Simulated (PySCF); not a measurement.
# hexafluoropropylene (C₃F₆): a tour of settings

Which settings matter for hexafluoropropylene (C₃F₆) (`FC(F)=C(F)C(F)(F)F`), and how do bad ones show?

Programs: PySCF 2.14.0, with density-fitted response routines of our own. Each step states its level of theory. These are calculated values for one molecule in the gas phase, unless marked as measured. Atoms are numbered from 0 throughout.

### 1 Starting geometry

9 atoms, charge 0, multiplicity 1; geometry from: GFN2-xTB.

Bonds of the start (Å): F0–C1 1.31, C1–F2 1.31, C1–C3 1.33, C3–F4 1.34, C3–C5 1.52, C5–F6 1.33, C5–F7 1.33, C5–F8 1.33.

### 2 Shielding tensors: PBE0/pcSseg-1

What the job is given:

```
{"job": {"kind": "nmr", "xc": "PBE0", "basis": "pcSseg-1"}, "charge": 0, "multiplicity": 1}
F      1.152042     0.992485    -1.467733
C      1.300572     0.455441    -0.281808
F      2.540046     0.556653     0.135239
C      0.324300    -0.121075     0.418735
F      0.581097    -0.639034     1.625947
C     -1.120598    -0.271063    -0.013228
F     -1.946483     0.363714     0.821715
F     -1.488080    -1.553878    -0.031958
F     -1.329335     0.222750    -1.232088
```

Method: GIAO PBE0/pcSseg-1 NMR shielding, non-relativistic, gas phase.

Run with:

```console
$ OMP_NUM_THREADS=1 python probes_run.py task.json out
```

One launch serves the whole session: the jobs run in the order shown.

Log:

```text
coarse grid: 9776 points
cycle   1  E = -712.2854631502  dE =  1.736e+00  |g| = 1.123e+00  |ddm| = 2.850e+00
cycle   2  E = -712.0167023189  dE =  2.688e-01  |g| = 1.768e+00  |ddm| = 1.510e+00
cycle   3  E = -712.4924836576  dE = -4.758e-01  |g| = 1.010e-01  |ddm| = 9.810e-01
cycle   4  E = -712.4934667826  dE = -9.831e-04  |g| = 6.349e-02  |ddm| = 8.898e-02
cycle   5  E = -712.4941237515  dE = -6.570e-04  |g| = 1.138e-02  |ddm| = 4.237e-02
cycle   6  E = -712.4941435249  dE = -1.977e-05  |g| = 3.784e-03  |ddm| = 9.622e-03
cycle   7  E = -712.4941462790  dE = -2.754e-06  |g| = 1.296e-03  |ddm| = 3.620e-03
final grid: 103248 points
cycle   8  E = -712.5824976690  dE = -4.521e-05  |g| = 6.249e-03  |ddm| = 2.253e-02
cycle   9  E = -712.5824899343  dE =  7.735e-06  |g| = 9.631e-03  |ddm| = 9.975e-03
cycle  10  E = -712.5825046526  dE = -1.472e-05  |g| = 4.746e-04  |ddm| = 5.614e-03
cycle  11  E = -712.5825046837  dE = -3.101e-08  |g| = 2.437e-04  |ddm| = 4.356e-04
cycle  12  E = -712.5825046913  dE = -7.653e-09  |g| = 8.755e-05  |ddm| = 1.772e-04
cycle  13  E = -712.5825046924  dE = -1.081e-09  |g| = 1.343e-05  |ddm| = 6.299e-05
cycle  14  E = -712.5825046924  dE = -2.387e-11  |g| = 7.326e-06  |ddm| = 1.436e-05
converged SCF energy = -712.5825046924

GIAO shielding tensors (ppm)
atom      isotropic    diamagn.    paramagn.     s11        s22        s33       span
  0 F      277.891     472.643    -194.752    271.853    275.672    286.147     14.294
  1 C       18.589     248.935    -230.346    -41.559     37.471     59.853    101.412
  2 F      264.137     469.392    -205.255    235.154    272.347    284.909     49.755
  3 C       55.555     251.951    -196.397     16.738     56.210     93.716     76.978
  4 F      381.758     470.224     -88.465    328.646    398.245    418.384     89.738
  5 C       58.174     238.368    -180.194     47.097     59.572     67.853     20.756
  6 F      248.321     470.894    -222.572    171.715    240.401    332.848    161.133
  7 F      249.447     470.773    -221.327    172.562    242.666    333.112    160.550
  8 F      265.167     473.042    -207.875    190.140    260.660    344.699    154.559
```

Run time: 44 s. Hardware: 1 thread, shared host.

The references, computed at this level on geometries of the same kind, shield at (ppm): ¹³C TMS 186.9, ¹⁹F CFCl3 170.9. Their shielding less the atom's gives the shift. The references are single molecules in the gas phase. Atoms listed in one row are averaged.

```tsv
atoms	environment	σ (ppm)	δ (ppm)	δ scaled to CDCl3
C1	fully substituted alkene carbon	18.6	168.3	162.4
C3	fully substituted alkene carbon	55.6	131.4	126.3
C5	CF3 carbon	58.2	128.8	123.7
F6, F7, F8	fluorine of a CF3 group	254.3	-83.4	–
F2	vinylic fluorine	264.1	-93.2	–
F0	vinylic fluorine	277.9	-106.9	–
F4	vinylic fluorine	381.8	-210.8	–
```

The scaled column applies a straight-line fit of computed shieldings to shifts measured in CDCl3, and one for carbons that bear F (root-mean-square error 0.16 ppm for H, 1.9 ppm for C).

Charges from the same density, by scheme (e):

```tsv
atoms	Mulliken	IAO	Hirshfeld	ESP fit
F0	-0.21	-0.21	-0.05	-0.13
C1	0.60	0.55	0.17	0.44
F2	-0.22	-0.21	-0.05	-0.12
C3	-0.02	0.12	0.00	-0.16
F4	-0.25	-0.24	-0.07	-0.08
C5	0.85	0.80	0.25	0.54
F6, F7, F8	-0.25	-0.27	-0.09	-0.16
```

Mayer bond orders: F0–C1 1.06, C1–F2 1.03, C1–C3 1.68, C3–F4 0.97, C3–C5 0.95, C5–F6 1.01, C5–F7 1.01, C5–F8 1.03.

### 3 TDDFT and polarisability: PBE0/def2-SVPD

The job, as its differences from that of step 2:

```diff
@@ -1,2 +1,2 @@
-{"job": {"kind": "nmr", "xc": "PBE0", "basis": "pcSseg-1"}, "charge": 0, "multiplicity": 1}
+{"job": {"kind": "uv", "xc": "PBE0", "basis": "def2-SVPD", "nstates": 6, "ntriplets": 2}, "charge": 0, "multiplicity": 1}
 F      1.152042     0.992485    -1.467733
```

Method: TDDFT PBE0/def2-SVPD, vertical, gas phase, core orbitals frozen in the response.

Log:

```text
coarse grid: 9776 points
cycle   1  E = -711.8597342118  dE =  1.682e+00  |g| = 1.046e+00  |ddm| = 3.904e+00
cycle   2  E = -711.6239709207  dE =  2.358e-01  |g| = 1.621e+00  |ddm| = 2.411e+00
cycle   3  E = -712.0505491344  dE = -4.266e-01  |g| = 1.045e-01  |ddm| = 1.501e+00
cycle   4  E = -712.0518644145  dE = -1.315e-03  |g| = 5.488e-02  |ddm| = 1.347e-01
cycle   5  E = -712.0523802676  dE = -5.159e-04  |g| = 1.283e-02  |ddm| = 5.943e-02
cycle   6  E = -712.0524091939  dE = -2.893e-05  |g| = 3.259e-03  |ddm| = 1.596e-02
cycle   7  E = -712.0524112415  dE = -2.048e-06  |g| = 1.253e-03  |ddm| = 4.683e-03
final grid: 103248 points
cycle   8  E = -712.1425648339  dE = -3.187e-05  |g| = 6.540e-03  |ddm| = 7.001e-02
cycle   9  E = -712.1425558012  dE =  9.033e-06  |g| = 9.987e-03  |ddm| = 1.464e-02
cycle  10  E = -712.1425724855  dE = -1.668e-05  |g| = 4.302e-04  |ddm| = 8.317e-03
cycle  11  E = -712.1425725117  dE = -2.619e-08  |g| = 2.222e-04  |ddm| = 5.928e-04
cycle  12  E = -712.1425725190  dE = -7.282e-09  |g| = 5.997e-05  |ddm| = 2.107e-04
cycle  13  E = -712.1425725196  dE = -5.743e-10  |g| = 1.320e-05  |ddm| = 6.479e-05
converged SCF energy = -712.1425725196

Static polarisability (au): isotropic 42.682, principal 33.135 41.064 53.847

Singlet excitations
state   eV       nm        f      main configurations
  1   6.9090    179.5   0.00390   H->L+1 0.79, H->L+2 0.18
  2   7.6709    161.6   0.08799   H->L+2 0.63, H->L 0.18, H->L+1 0.16
  3   7.6773    161.5   0.32487   H->L 0.77, H->L+2 0.16
  4   8.9720    138.2   0.00310   H->L+3 0.95
  5   9.2709    133.7   0.00471   H-1->L 0.94
  6   9.6127    129.0   0.00404   H->L+5 0.88

Triplet excitations (Tamm-Dancoff, eV): 4.3947 6.3496
```

Wall time 68 s (1 thread, shared host).

Frontier orbitals and where they lie:

```tsv
orbital	eV	atoms
HOMO−3	-12.87	F8 30 %, F7 22 %, F6 20 %
HOMO−2	-12.44	F6 35 %, F7 35 %, F8 30 %
HOMO−1	-11.78	F4 27 %, F8 15 %, C3 15 %
HOMO	-8.58	C3 33 %, C1 25 %, F4 16 %
LUMO	-0.78	C1 34 %, C3 26 %, F2 10 %
LUMO+1	0.15	C3 24 %, C1 24 %, F4 16 %
LUMO+2	0.56	C1 29 %, F0 20 %, F8 10 %
```

With each of the 6 states as a Gaussian band of 0.4 eV half-width at 1/e, the curve within the window shown has maxima at 161 nm (ε 17,000), 133 nm (ε 340) L/(mol cm). Beyond the last state computed it falls off for lack of states. The curve at chosen wavelengths:

```tsv
nm	ε (L/mol/cm)
125	108
128	231
131	323
134	339
136	308
139	218
142	134
145	195
148	817
151	2877
153	5448
156	10675
159	15322
162	16650
165	14111
168	9591
170	6651
173	3346
176	1493
179	644
182	302
185	163
187	114
190	66
193	37
196	19
```

Further results of this job:

```tsv
property	computed
dipole moment (D)	1.03
polarisability (Å³)	6.32
HOMO–LUMO gap (eV)	7.79
−ε(HOMO) (eV)	8.58
```

### 4 Spin-spin couplings: mPW1PW91/cc-pCVDZ

The job, as its differences from that of step 3:

```diff
@@ -1,2 +1,2 @@
-{"job": {"kind": "uv", "xc": "PBE0", "basis": "def2-SVPD", "nstates": 6, "ntriplets": 2}, "charge": 0, "multiplicity": 1}
+{"job": {"kind": "j", "xc": "mPW1PW91", "basis": "cc-pCVDZ", "scf": {"max_cycle": 2, "diis": false}}, "charge": 0, "multiplicity": 1}
 F      1.152042     0.992485    -1.467733
```

With the program's defaults for keys left out, this is: mPW1PW91/cc-pCVDZ indirect spin-spin coupling, non-relativistic, gas phase.

Log:

```text
final grid: 103248 points
cycle   1  E = -712.9692057947  dE =  1.768e+00  |g| = 1.193e+00  |ddm| = 5.604e+00
cycle   2  E = -712.6465573178  dE =  3.226e-01  |g| = 1.889e+00  |ddm| = 3.789e+00
SCF not converged, last energy = -712.6465573178
```

Run time: 9.6 s. Hardware: 1 thread, shared host.

**What went wrong.** The cap of 2 cycles ended the SCF at a gradient of 1.9e+00. Cure: raise the cap. Numbers printed on the way are no properties of the molecule.

### 5 J couplings: PBE00/def2-SVPD

The job, as its differences from that of step 4:

```diff
@@ -1,2 +1,2 @@
-{"job": {"kind": "j", "xc": "mPW1PW91", "basis": "cc-pCVDZ", "scf": {"max_cycle": 2, "diis": false}}, "charge": 0, "multiplicity": 1}
+{"job": {"kind": "j", "xc": "PBE00", "basis": "def2-SVPD", "scf": {"guess": "random", "max_cycle": 77}}, "charge": 0, "multiplicity": 1}
 F      1.152042     0.992485    -1.467733
```

With the program's defaults for keys left out, this is: PBE00/def2-SVPD.

Log:

```text
KeyError: "LibXCFunctional: name 'PBE00' not found."
```

Run time: 0.4 s. Hardware: 1 thread, shared host.

Diagnosis: No functional is called PBE00: the name is misspelt. Cure: type the name correctly.

### 6 J couplings: HSE06/6-311+G(2d,p)

The job, as its differences from that of step 5:

```diff
@@ -1,2 +1,2 @@
-{"job": {"kind": "j", "xc": "PBE00", "basis": "def2-SVPD", "scf": {"guess": "random", "max_cycle": 77}}, "charge": 0, "multiplicity": 1}
+{"job": {"kind": "j", "xc": "HSE06", "basis": "6-311+G(2d,p)"}, "charge": 0, "multiplicity": 1}
 F      1.152042     0.992485    -1.467733
```

Level: HSE06/6-311+G(2d,p) indirect spin-spin coupling, non-relativistic, gas phase.

Log:

```text
coarse grid: 9776 points
cycle   1  E = -712.7048047986  dE =  1.749e+00  |g| = 1.111e+00  |ddm| = 3.227e+00
cycle   2  E = -712.3709403481  dE =  3.339e-01  |g| = 1.869e+00  |ddm| = 1.540e+00
cycle   3  E = -712.8994154088  dE = -5.285e-01  |g| = 1.144e-01  |ddm| = 9.693e-01
cycle   4  E = -712.9006280112  dE = -1.213e-03  |g| = 7.642e-02  |ddm| = 1.082e-01
cycle   5  E = -712.9015620365  dE = -9.340e-04  |g| = 1.312e-02  |ddm| = 4.963e-02
cycle   6  E = -712.9015863623  dE = -2.433e-05  |g| = 5.026e-03  |ddm| = 1.216e-02
cycle   7  E = -712.9015913239  dE = -4.962e-06  |g| = 1.603e-03  |ddm| = 4.596e-03
final grid: 103248 points
cycle   8  E = -712.9358854273  dE = -7.201e-05  |g| = 1.353e-02  |ddm| = 8.564e-02
cycle   9  E = -712.9358500606  dE =  3.537e-05  |g| = 2.055e-02  |ddm| = 1.500e-02
cycle  10  E = -712.9359094149  dE = -5.935e-05  |g| = 1.342e-03  |ddm| = 1.008e-02
cycle  11  E = -712.9359097061  dE = -2.911e-07  |g| = 4.431e-04  |ddm| = 1.107e-03
cycle  12  E = -712.9359097309  dE = -2.487e-08  |g| = 1.468e-04  |ddm| = 2.867e-04
cycle  13  E = -712.9359097343  dE = -3.364e-09  |g| = 2.175e-05  |ddm| = 9.835e-05
cycle  14  E = -712.9359097344  dE = -7.185e-11  |g| = 7.729e-06  |ddm| = 1.648e-05
converged SCF energy = -712.9359097344

Indirect spin-spin couplings (Hz)
  i      j    bonds     total        FC       PSO       DSO        SD
  0 F    1 C    1   -365.072  -328.527   -30.880     1.257    -6.922
  0 F    2 F    2    -47.671     0.195   -70.067    -0.719    22.921
  0 F    3 C    2     39.150    37.663   -12.475     0.057    13.905
  0 F    4 F    3   -149.102   -21.089  -151.634    -1.535    25.156
  0 F    5 C    3     -6.409    -6.254    -0.489     0.204     0.130
  0 F    6 F    4      4.249     5.575     2.731    -0.716    -3.341
  0 F    7 F    4      3.534     5.204     2.479    -0.773    -3.376
  0 F    8 F    4     72.194    59.585     3.596     1.239     7.774
  1 C    2 F    1   -366.820  -328.318   -32.846     1.219    -6.875
  1 C    3 C    1    151.029   153.142    -7.841     0.491     5.237
  1 C    4 F    2     34.280    29.045   -10.249     0.134    15.351
  1 C    5 C    2     12.956    12.934    -0.138     0.131     0.030
  1 C    6 F    3      4.322     5.596     1.135    -0.088    -2.320
  1 C    7 F    3      4.387     5.615     1.192    -0.100    -2.319
  1 C    8 F    3     -3.684    -3.992    -0.862     0.252     0.918
  2 F    3 C    2     18.421    26.915   -21.013    -0.002    12.521
  2 F    4 F    3     53.612     3.264     7.465     0.125    42.758
  2 F    5 C    3      4.648     2.409     1.167    -0.176     1.249
  2 F    6 F    4      5.806     7.748     6.516    -0.999    -7.458
  2 F    7 F    4      6.497     7.298     7.317    -1.005    -7.114
  2 F    8 F    4      3.149     1.570     0.019    -1.076     2.636
  3 C    4 F    1   -307.852  -318.125     6.778     1.213     2.282
  3 C    5 C    1     97.674    98.091    -1.681     0.531     0.733
  3 C    6 F    2     36.961    34.795    -0.553     0.280     2.440
  3 C    7 F    2     36.812    34.821    -0.651     0.280     2.362
  3 C    8 F    2     43.717    45.929    -1.996     0.299    -0.515
  4 F    5 C    2     27.813    29.768    -2.805     0.352     0.498
  4 F    6 F    3    -18.199    -7.762   -10.961     0.144     0.380
  4 F    7 F    3    -18.488    -7.923   -11.929     0.204     1.161
  4 F    8 F    3    -11.544   -14.429   -10.504    -1.443    14.831
  5 C    6 F    1   -321.712  -296.120   -34.624     1.539     7.493
  5 C    7 F    1   -321.846  -296.092   -34.762     1.540     7.469
  5 C    8 F    1   -322.901  -298.973   -33.427     1.571     7.928
  6 F    7 F    2     70.453    63.712   -40.139    -0.198    47.078
  6 F    8 F    2     84.052    52.012   -16.832    -0.145    49.017
  7 F    8 F    2     85.311    51.675   -15.248    -0.148    49.031
```

Run time: 4 min. Hardware: 1 thread, shared host.

The basis is not made for couplings: without tight functions at the nuclei these values are rough.

Couplings over one to four bonds, nine at most of each reach, with means over like pairs (isotopes 13C, 19F):

```tsv
pair	bonds	J (Hz)	Fermi contact (Hz)	dihedral (°)
C1–F2	1	-366.8	-328.3	–
F0–C1	1	-365.1	-328.5	–
C5–F6	1	-322.2	-297.1	–
C3–F4	1	-307.9	-318.1	–
C1–C3	1	151.0	153.1	–
C3–C5	1	97.7	98.1	–
F6–F7	2	79.9	55.8	–
F0–F2	2	-47.7	0.2	–
C3–F6	2	39.2	38.5	–
F0–C3	2	39.1	37.7	–
C1–F4	2	34.3	29.0	–
F4–C5	2	27.8	29.8	–
F2–C3	2	18.4	26.9	–
C1–C5	2	13.0	12.9	–
F0–F4	3	-149.1	-21.1	-180
F2–F4	3	53.6	3.3	0
F4–F6	3	-16.1	-10.0	–
F0–C5	3	-6.4	-6.3	0
F2–C5	3	4.6	2.4	-180
C1–F6	3	1.7	2.4	–
F0–F6	4	26.7	23.5	–
F2–F6	4	5.2	5.5	–
```

### 7 Summary of results

```
                                quantity                                            value
  ¹³C shifts against TMS (PBE0/pcSseg-1)                          168.3, 131.4, 128.8 ppm
¹⁹F shifts against CFCl3 (PBE0/pcSseg-1)                 -83.4, -93.2, -106.9, -210.8 ppm
         lowest singlet (PBE0/def2-SVPD)                      6.91 eV (179 nm), f = 0.004
brightest single state of those computed                      state 3, 7.68 eV, f = 0.325
                          lowest triplet                                          4.39 eV
  largest coupling (HSE06/6-311+G(2d,p))                         ¹J(C,F) C1–F2, -366.8 Hz
           property runs in this session  5, of which 2 failed and 0 gave unsound results
```

What this shows: Single values in the summary come from the first run of each kind that ended normally (PBE0/pcSseg-1; PBE0/def2-SVPD; HSE06/6-311+G(2d,p)), which need not be the best level. At PBE0/pcSseg-1: The largest span, 159 ppm, is at F6, F7, F8, where the paramagnetic term is -217 ppm. The first singlet state (HOMO→LUMO+1 0.79, HOMO→LUMO+2 0.18) lies at 6.91 eV and is weak; of the 6 states computed, the strongest absorption comes from states 2 to 3 together at 7.68 eV. The lowest triplet lies 2.51 eV below the lowest singlet (triplets in Tamm-Dancoff, singlets in full TDDFT). The largest coupling computed is C1–F2, -366.8 Hz, of which the Fermi-contact term gives -328.3 Hz. Density functionals describe couplings to fluorine poorly, F–F couplings above all, so those rows are rough. Couplings from bases without tight functions are rough.
